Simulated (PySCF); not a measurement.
# C4H12Co (-2): ligand-field states

Aim: compute the ligand-field states of C4H12Co (-2).

Programs: PySCF 2.14.0, with routines of our own; each step states its level. All values are computed. Atoms count from 0.

## (1) The starting structure

17 atoms, charge -2, states of the metal's open shell are computed; geometry from: model start, shaken.

## (2) Optimising the geometry at PBE0-D3(BJ)/def2-SVP

What the job is given:

```
{"job": {"xc": "PBE0", "basis": "def2-SVP", "d3": "d3bj", "grid": 1, "maxiter": 45, "solvent": "water", "kind": "geom"}, "charge": -2, "metal": "Co", "open_shell": "d7"}
Co     0.000020     0.004480    -0.004110
C      1.976640    -0.006820    -0.014870
H      2.367120     1.053770    -0.007380
H      2.356910    -0.509480     0.900530
H      2.367800    -0.530790    -0.895620
C     -1.979570    -0.020160    -0.006860
H     -2.394740    -1.053010    -0.027630
H     -2.369750     0.497820     0.899250
H     -2.363870     0.514030    -0.932930
C     -0.008080     1.989270     0.001700
H     -0.022950     2.359060     1.018980
H      0.883040     2.382140    -0.528940
H     -0.895660     2.379490    -0.525590
C     -0.001680    -1.988340     0.000960
H     -0.018380    -2.365080    -1.013280
H      0.871970    -2.353330     0.518620
H     -0.904800    -2.336220     0.528260
```

On the command line:

```
$ OMP_NUM_THREADS=1 python lf_run.py task.json out
```

One launch serves the whole session: the jobs run in the order shown.

The log of the run:

```text
step   0  E = -1541.75102298  max force = 0.021748
step   1  E = -1541.75758864  max force = 0.019248
step   2  E = -1541.76394127  max force = 0.008054
step   3  E = -1541.76636596  max force = 0.004173
step   4  E = -1541.76668386  max force = 0.001243
step   5  E = -1541.76677434  max force = 0.000691
step   6  E = -1541.76684751  max force = 0.001226
step   7  E = -1541.76691761  max force = 0.001485
step   8  E = -1541.76709037  max force = 0.002473
step   9  E = -1541.76717349  max force = 0.003074
step  10  E = -1541.76745221  max force = 0.002586
step  11  E = -1541.76782285  max force = 0.002708
step  12  E = -1541.76794270  max force = 0.001919
step  13  E = -1541.76804155  max force = 0.000673
step  14  E = -1541.76806051  max force = 0.000484
step  15  E = -1541.76807527  max force = 0.000419
optimisation converged
```

Run time: 13 min. Hardware: 1 thread of Arm Neoverse V1, shared host; peak memory 1.4 GiB.

The steps of the relaxation:

| step | energy from step 0 (eV) | largest force component (eV/Å) |
| --- | --- | --- |
| 0 | 0.0000 | 1.1183 |
| 1 | -0.1787 | 0.9898 |
| 2 | -0.3515 | 0.4142 |
| 3 | -0.4175 | 0.2146 |
| 4 | -0.4262 | 0.0639 |
| 5 | -0.4286 | 0.0355 |
| 6 | -0.4306 | 0.0630 |
| 7 | -0.4325 | 0.0764 |
| 8 | -0.4372 | 0.1272 |
| 9 | -0.4395 | 0.1581 |
| 10 | -0.4471 | 0.1330 |
| 11 | -0.4571 | 0.1393 |
| 12 | -0.4604 | 0.0987 |
| 13 | -0.4631 | 0.0346 |
| 14 | -0.4636 | 0.0249 |
| 15 | -0.4640 | 0.0215 |

Distances of close pairs at the start and the end, largest changes first:

| bond | before (Å) | after (Å) | change (Å) |
| --- | --- | --- | --- |
| Co0–C1 | 1.977 | 2.033 | +0.056 |
| Co0–C5 | 1.980 | 2.033 | +0.054 |
| Co0–C9 | 1.985 | 2.033 | +0.048 |
| Co0–C13 | 1.993 | 2.033 | +0.040 |
| C13–H15 | 1.079 | 1.119 | +0.040 |
| C13–H14 | 1.082 | 1.120 | +0.038 |
| C9–H10 | 1.083 | 1.120 | +0.037 |
| C1–H4 | 1.097 | 1.119 | +0.022 |

The next job starts from the end point, and lists it.

| at the end point | value |
| --- | --- |
| rotational constants (GHz, main isotopes) | 3.461, 3.440, 1.801 |
| ⟨S²⟩ | 0.761 |

## (3) Ligand-field states: state-averaged CASSCF in water

What the job is given:

```
{"job": {"kind": "lf", "basis": {"metal": "x2c-TZVPall", "ligand": "x2c-SVPall"}, "nevpt": true, "solvent": "water"}, "charge": -2, "metal": "Co", "open_shell": "d7"}
Co     0.000000     0.000000     0.000000
C      2.033231    -0.003518    -0.000000
H      2.566503     0.980148    -0.030197
H      2.475925    -0.518208     0.890023
H      2.476755    -0.576797    -0.852629
C     -2.033231     0.003518     0.000000
H     -2.566503    -0.980148     0.030197
H     -2.476755     0.576797     0.852629
H     -2.475925     0.518208    -0.890023
C     -0.003518     2.033152     0.000000
H      0.545138     2.475835     0.869706
H      0.535028     2.479295    -0.874051
H     -0.990969     2.559447     0.007101
C      0.003518    -2.033152    -0.000000
H     -0.545138    -2.475835    -0.869706
H      0.990969    -2.559447    -0.007101
H     -0.535028    -2.479295     0.874051
```

Level: state-averaged CASSCF of the metal d shell, SC-NEVPT2 on the averaged canonical orbitals, state-interaction spin-orbit coupling.

The log of the run:

```text
basis functions 164, electrons 65, active (7e, 5o)
stage 1: DIIS on the effective Fock matrix, level shift 0.30
cycle   1  E = -1535.5054720774  dE = -1.536e+03  max|g| = 5.197e+00
cycle   2  E = -1542.4492841431  dE = -6.944e+00  max|g| = 3.199e+00
cycle   3  E = -1541.1127806654  dE =  1.337e+00  max|g| = 4.285e+00
cycle   4  E = -1549.5370654806  dE = -8.424e+00  max|g| = 5.412e-01
cycle   5  E = -1549.7835056249  dE = -2.464e-01  max|g| = 1.679e-01
cycle   6  E = -1549.9233370029  dE = -1.398e-01  max|g| = 2.232e-01
cycle   7  E = -1550.0075064481  dE = -8.417e-02  max|g| = 1.557e-01
cycle   8  E = -1550.0609753843  dE = -5.347e-02  max|g| = 1.336e-01
cycle   9  E = -1550.0778210539  dE = -1.685e-02  max|g| = 6.535e-02
cycle  10  E = -1550.0618377169  dE =  1.598e-02  max|g| = 1.600e-01
cycle  11  E = -1550.0437417951  dE =  1.810e-02  max|g| = 2.149e-01
cycle  12  E = -1549.9953616889  dE =  4.838e-02  max|g| = 2.922e-01
cycle  13  E = -1549.9543385794  dE =  4.102e-02  max|g| = 3.244e-01
cycle  14  E = -1549.9060639730  dE =  4.827e-02  max|g| = 3.365e-01
cycle  15  E = -1549.8574360537  dE =  4.863e-02  max|g| = 3.249e-01
stage 2: quasi-Newton rotations from the point of smallest gradient
cycle  17  E = -1550.0825002037  dE = -4.679e-03  max|g| = 1.018e-01
cycle  18  E = -1550.0861960740  dE = -3.696e-03  max|g| = 1.136e-02
cycle  19  E = -1550.0863475739  dE = -1.515e-04  max|g| = 2.762e-03
cycle  20  E = -1550.0863760130  dE = -2.844e-05  max|g| = 1.310e-03
cycle  21  E = -1550.0863819285  dE = -5.915e-06  max|g| = 2.986e-04
cycle  22  E = -1550.0863821503  dE = -2.218e-07  max|g| = 1.170e-04
cycle  23  E = -1550.0863821942  dE = -4.382e-08  max|g| = 3.673e-05
cycle  24  E = -1550.0863821968  dE = -2.637e-09  max|g| = 1.314e-05
cycle  25  E = -1550.0863821973  dE = -5.325e-10  max|g| = 5.285e-06
converged average energy = -1550.0863821973

 mult deg   label        CASSCF/cm-1   NEVPT2/cm-1
   2   1   2Ag                 0.0           0.0
   2   1   2Ag              1441.8        1157.0
   2   1   2Ag              1446.1        1162.9
   4   1   4Ag             -1704.6        9295.3
   4   1   4Ag             -1473.3        9296.2
   4   1   4Ag             -1702.7        9298.3
   4   1   4Ag             -1096.7       10249.2
   2   1   2Ag              9463.3       11552.2
   4   1   4Ag              7573.5       18568.8
   4   1   4Ag              7578.7       18576.6
   2   1   2Ag             15394.3       25008.4
   2   1   2Ag             16552.1       25693.1
   2   1   2Ag             16554.2       25694.7
   2   1   2Ag             20025.6       27719.8
   2   1   2Ag             23633.5       28370.9
   2   1   2Ag             19467.6       28892.3
   2   1   2Ag             20154.2       29351.1
   2   1   2Ag             20156.9       29354.9
   2   1   2Ag             20609.7       30262.3
   2   1   2Ag             25136.7       33309.9
   2   1   2Ag             24659.9       33345.0
   2   1   2Ag             24661.0       33346.9
   2   1   2Ag             25000.4       33759.6
   4   1   4Ag             17099.7       35893.8
   2   1   2Ag             30404.6       37623.8
   2   1   2Ag             30408.2       37629.3
   4   1   4Ag             25172.0       41005.5
   4   1   4Ag             25179.2       41014.2
   2   1   2Ag             36749.0       50670.0
   4   1   4Ag             37038.3       52924.0
   2   1   2Ag             37021.3       53976.7
   2   1   2Ag             37023.3       53978.5
   2   1   2Ag             38340.4       54817.0
   2   1   2Ag             37431.1       54914.1
   2   1   2Ag             40156.4       56649.7
   2   1   2Ag             40447.7       57632.3
   2   1   2Ag             40452.8       57638.1
   2   1   2Ag             41089.9       58445.4
   2   1   2Ag             51173.9       61092.5
   2   1   2Ag             48968.9       62237.8
   2   1   2Ag             48973.1       62242.9
   2   1   2Ag             50723.9       64324.1
   2   1   2Ag             55049.0       68503.6
   2   1   2Ag             55049.9       68504.6
   2   1   2Ag             55609.0       69172.2
   2   1   2Ag             66283.2       73828.4
   2   1   2Ag             72031.7       81672.5
   2   1   2Ag             78739.8       87960.9
   2   1   2Ag             78746.7       87970.2
   2   1   2Ag             82068.2       91336.0

spin-orbit levels / cm-1
      0.00  x2  2Ag 0.88 2Ag 0.06 2Ag 0.06
   1092.13  x2  2Ag 0.50 2Ag 0.49
   1898.00  x2  2Ag 0.44 2Ag 0.43 2Ag 0.12
   8904.06  x2  4Ag 0.45 4Ag 0.27 4Ag 0.26
   9046.96  x2  4Ag 0.33 4Ag 0.29 4Ag 0.28
   9399.18  x2  4Ag 0.47 4Ag 0.44 4Ag 0.05
   9444.05  x2  4Ag 0.40 4Ag 0.36 4Ag 0.16
   9892.92  x2  4Ag 0.50 4Ag 0.22 4Ag 0.22
  10050.26  x2  4Ag 0.51 4Ag 0.18 4Ag 0.18
  10694.23  x2  4Ag 0.80 4Ag 0.08 4Ag 0.08
  10882.07  x2  4Ag 0.76 4Ag 0.11 4Ag 0.11
  11879.92  x2  2Ag 0.97
  18485.19  x2  4Ag 0.50 4Ag 0.49
  18728.58  x2  4Ag 0.52 4Ag 0.48
  18945.58  x2  4Ag 0.52 4Ag 0.48
  19150.81  x2  4Ag 0.50 4Ag 0.49
  24998.16  x2  2Ag 0.76 2Ag 0.11 2Ag 0.11
  25806.89  x2  2Ag 0.50 2Ag 0.49
  26330.48  x2  2Ag 0.37 2Ag 0.37 2Ag 0.23
  27999.83  x2  2Ag 0.96
  28444.71  x2  2Ag 0.87 2Ag 0.06 2Ag 0.06
  29172.24  x2  2Ag 0.90 2Ag 0.04 2Ag 0.04
  29708.89  x2  2Ag 0.49 2Ag 0.43 2Ag 0.08
  29759.92  x2  2Ag 0.47 2Ag 0.41 2Ag 0.12
  30561.64  x2  2Ag 0.99
  33578.84  x2  2Ag 0.93 2Ag 0.03 2Ag 0.03
  33606.23  x2  2Ag 0.56 2Ag 0.43
  33619.02  x2  2Ag 0.53 2Ag 0.40 2Ag 0.06
  34013.28  x2  2Ag 0.99
  36134.44  x2  4Ag 0.97
```

It took 16 s on 1 thread of Arm Neoverse V1, shared host; peak memory 0.62 GiB.

Warnings kept with the result: strongly covalent, metal-shell active space is small for this complex.

Key values:

| quantity | value |
| --- | --- |
| spin-orbit constant ζ | 499 cm⁻¹ |

Powder susceptibility:

| T (K) | χT (cm³ K/mol) | μ(eff) |
| --- | --- | --- |
| 2 | 0.828 | 2.57 |
| 5 | 0.831 | 2.58 |
| 10 | 0.836 | 2.58 |
| 20 | 0.844 | 2.60 |
| 30 | 0.853 | 2.61 |
| 50 | 0.871 | 2.64 |
| 75 | 0.893 | 2.67 |
| 100 | 0.916 | 2.71 |
| 150 | 0.960 | 2.77 |
| 200 | 1.005 | 2.83 |
| 250 | 1.048 | 2.90 |
| 300 | 1.090 | 2.95 |

The fields below are evaluated on a grid from the run's orbitals.

The spin density lies nearest to Co0 98 %.

## (4) Ligand-field states: state-averaged CASSCF (basis x2c-TZVPall) in water

Settings changed since step 3:

```diff
@@ -1,2 +1,2 @@
-{"job": {"kind": "lf", "basis": {"metal": "x2c-TZVPall", "ligand": "x2c-SVPall"}, "nevpt": true, "solvent": "water"}, "charge": -2, "metal": "Co", "open_shell": "d7"}
+{"job": {"kind": "lf", "basis": "x2c-TZVPall", "nevpt": true, "solvent": "water"}, "charge": -2, "metal": "Co", "open_shell": "d7"}
 Co     0.000000     0.000000     0.000000
```

Level: state-averaged CASSCF of the metal d shell, SC-NEVPT2 on the averaged canonical orbitals, state-interaction spin-orbit coupling.

The log of the run:

```text
basis functions 244, electrons 65, active (7e, 5o)
stage 1: DIIS on the effective Fock matrix, level shift 0.30
cycle   1  E = -1539.5587760039  dE = -1.540e+03  max|g| = 4.672e+00
cycle   2  E = -1546.0656883488  dE = -6.507e+00  max|g| = 2.647e+00
cycle   3  E = -1541.8365709096  dE =  4.229e+00  max|g| = 4.073e+00
cycle   4  E = -1549.4908161825  dE = -7.654e+00  max|g| = 5.567e-01
cycle   5  E = -1550.1790770722  dE = -6.883e-01  max|g| = 3.032e-01
cycle   6  E = -1550.2552918951  dE = -7.621e-02  max|g| = 8.940e-02
cycle   7  E = -1550.2610696455  dE = -5.778e-03  max|g| = 7.479e-02
cycle   8  E = -1550.2625912102  dE = -1.522e-03  max|g| = 5.014e-02
cycle   9  E = -1550.2672533494  dE = -4.662e-03  max|g| = 2.306e-02
cycle  10  E = -1550.2675638801  dE = -3.105e-04  max|g| = 2.432e-02
cycle  11  E = -1550.2669688628  dE =  5.950e-04  max|g| = 3.747e-02
cycle  12  E = -1550.2657472989  dE =  1.222e-03  max|g| = 4.182e-02
cycle  13  E = -1550.2636047020  dE =  2.143e-03  max|g| = 5.048e-02
cycle  14  E = -1550.2596167568  dE =  3.988e-03  max|g| = 7.827e-02
cycle  15  E = -1550.2496571205  dE =  9.960e-03  max|g| = 1.197e-01
stage 2: quasi-Newton rotations from the point of smallest gradient
cycle  17  E = -1550.2687360405  dE = -1.483e-03  max|g| = 5.990e-03
cycle  18  E = -1550.2688641879  dE = -1.281e-04  max|g| = 4.442e-03
cycle  19  E = -1550.2688970879  dE = -3.290e-05  max|g| = 4.339e-03
cycle  20  E = -1550.2689083620  dE = -1.127e-05  max|g| = 4.300e-04
cycle  21  E = -1550.2689091156  dE = -7.536e-07  max|g| = 2.407e-04
cycle  22  E = -1550.2689092166  dE = -1.009e-07  max|g| = 5.375e-05
cycle  23  E = -1550.2689092274  dE = -1.080e-08  max|g| = 2.016e-05
cycle  24  E = -1550.2689092291  dE = -1.694e-09  max|g| = 1.110e-05
cycle  25  E = -1550.2689092294  dE = -2.865e-10  max|g| = 4.012e-06
converged average energy = -1550.2689092294

 mult deg   label        CASSCF/cm-1   NEVPT2/cm-1
   2   1   2Ag                 0.0           0.0
   2   1   2Ag              1437.5        1251.7
   2   1   2Ag              1441.3        1257.9
   4   1   4Ag             -2362.7        7975.5
   4   1   4Ag             -2577.8        7999.9
   4   1   4Ag             -2576.2        8002.6
   4   1   4Ag             -1984.6        8952.4
   2   1   2Ag              9196.3       11617.9
   4   1   4Ag              6545.8       17231.4
   4   1   4Ag              6549.3       17238.4
   2   1   2Ag             14530.3       23660.2
   2   1   2Ag             15706.0       24365.9
   2   1   2Ag             15708.2       24367.9
   2   1   2Ag             19156.6       26341.5
   2   1   2Ag             22974.3       27108.6
   2   1   2Ag             18546.6       27481.5
   2   1   2Ag             19211.2       27885.8
   2   1   2Ag             19213.7       27891.5
   2   1   2Ag             19620.1       28730.5
   2   1   2Ag             23763.9       31967.9
   2   1   2Ag             23763.4       31968.0
   2   1   2Ag             24295.9       32022.8
   2   1   2Ag             24073.2       32349.8
   4   1   4Ag             15303.4       33296.6
   2   1   2Ag             29398.2       36133.4
   2   1   2Ag             29400.5       36138.4
   4   1   4Ag             23472.7       38268.7
   4   1   4Ag             23478.4       38275.7
   2   1   2Ag             35233.2       48548.7
   4   1   4Ag             35056.3       49971.2
   2   1   2Ag             35355.9       51458.3
   2   1   2Ag             35353.9       51458.5
   2   1   2Ag             36617.6       52226.1
   2   1   2Ag             35685.0       52325.6
   2   1   2Ag             38395.2       54015.6
   2   1   2Ag             38602.5       54879.2
   2   1   2Ag             38606.7       54883.9
   2   1   2Ag             39200.2       55639.8
   2   1   2Ag             49775.6       59036.3
   2   1   2Ag             47268.3       59491.9
   2   1   2Ag             47272.2       59496.1
   2   1   2Ag             48894.3       61476.1
   2   1   2Ag             53234.6       65656.7
   2   1   2Ag             53235.2       65657.3
   2   1   2Ag             53754.0       66251.2
   2   1   2Ag             64879.2       71113.3
   2   1   2Ag             70332.1       78892.5
   2   1   2Ag             76937.5       85057.4
   2   1   2Ag             76945.1       85065.7
   2   1   2Ag             80232.3       88407.1

spin-orbit levels / cm-1
      0.00  x2  2Ag 0.89 2Ag 0.06 2Ag 0.05
   1178.04  x2  2Ag 0.50 2Ag 0.49
   1967.15  x2  2Ag 0.44 2Ag 0.44 2Ag 0.11
   7590.08  x2  4Ag 0.46 4Ag 0.26 4Ag 0.25
   7734.80  x2  4Ag 0.34 4Ag 0.28 4Ag 0.28
   8121.45  x2  4Ag 0.51 4Ag 0.41 4Ag 0.06
   8136.57  x2  4Ag 0.43 4Ag 0.32 4Ag 0.16
   8585.57  x2  4Ag 0.48 4Ag 0.23 4Ag 0.23
   8742.91  x2  4Ag 0.50 4Ag 0.19 4Ag 0.19
   9394.16  x2  4Ag 0.80 4Ag 0.08 4Ag 0.08
   9585.42  x2  4Ag 0.76 4Ag 0.11 4Ag 0.11
  11912.86  x2  2Ag 0.98
  17131.97  x2  4Ag 0.50 4Ag 0.49
  17382.36  x2  4Ag 0.51 4Ag 0.48
  17606.85  x2  4Ag 0.51 4Ag 0.48
  17819.67  x2  4Ag 0.50 4Ag 0.49
  23647.88  x2  2Ag 0.76 2Ag 0.11 2Ag 0.11
  24476.61  x2  2Ag 0.50 2Ag 0.49
  24988.81  x2  2Ag 0.37 2Ag 0.37 2Ag 0.23
  26612.04  x2  2Ag 0.96
  27150.17  x2  2Ag 0.83 2Ag 0.08 2Ag 0.07
  27752.27  x2  2Ag 0.88 2Ag 0.05 2Ag 0.05
  28243.98  x2  2Ag 0.48 2Ag 0.41 2Ag 0.10
  28309.51  x2  2Ag 0.46 2Ag 0.39 2Ag 0.15
  29026.14  x2  2Ag 0.99
  32216.46  x2  2Ag 0.50 2Ag 0.48
  32221.52  x2  2Ag 0.49 2Ag 0.48
  32288.86  x2  2Ag 0.97
  32593.06  x2  2Ag 0.99
  33559.81  x2  4Ag 0.97
```

It took 29 s on 1 thread of Arm Neoverse V1, shared host; peak memory 0.97 GiB.

Warnings kept with the result: strongly covalent, metal-shell active space is small for this complex.

In short:

| quantity | value |
| --- | --- |
| spin-orbit constant ζ | 499 cm⁻¹ |

Powder susceptibility:

| T (K) | χT (cm³ K/mol) | μ(eff) |
| --- | --- | --- |
| 2 | 0.815 | 2.55 |
| 20 | 0.830 | 2.58 |
| 100 | 0.897 | 2.68 |
| 300 | 1.063 | 2.92 |

[end of part 1 of 2]
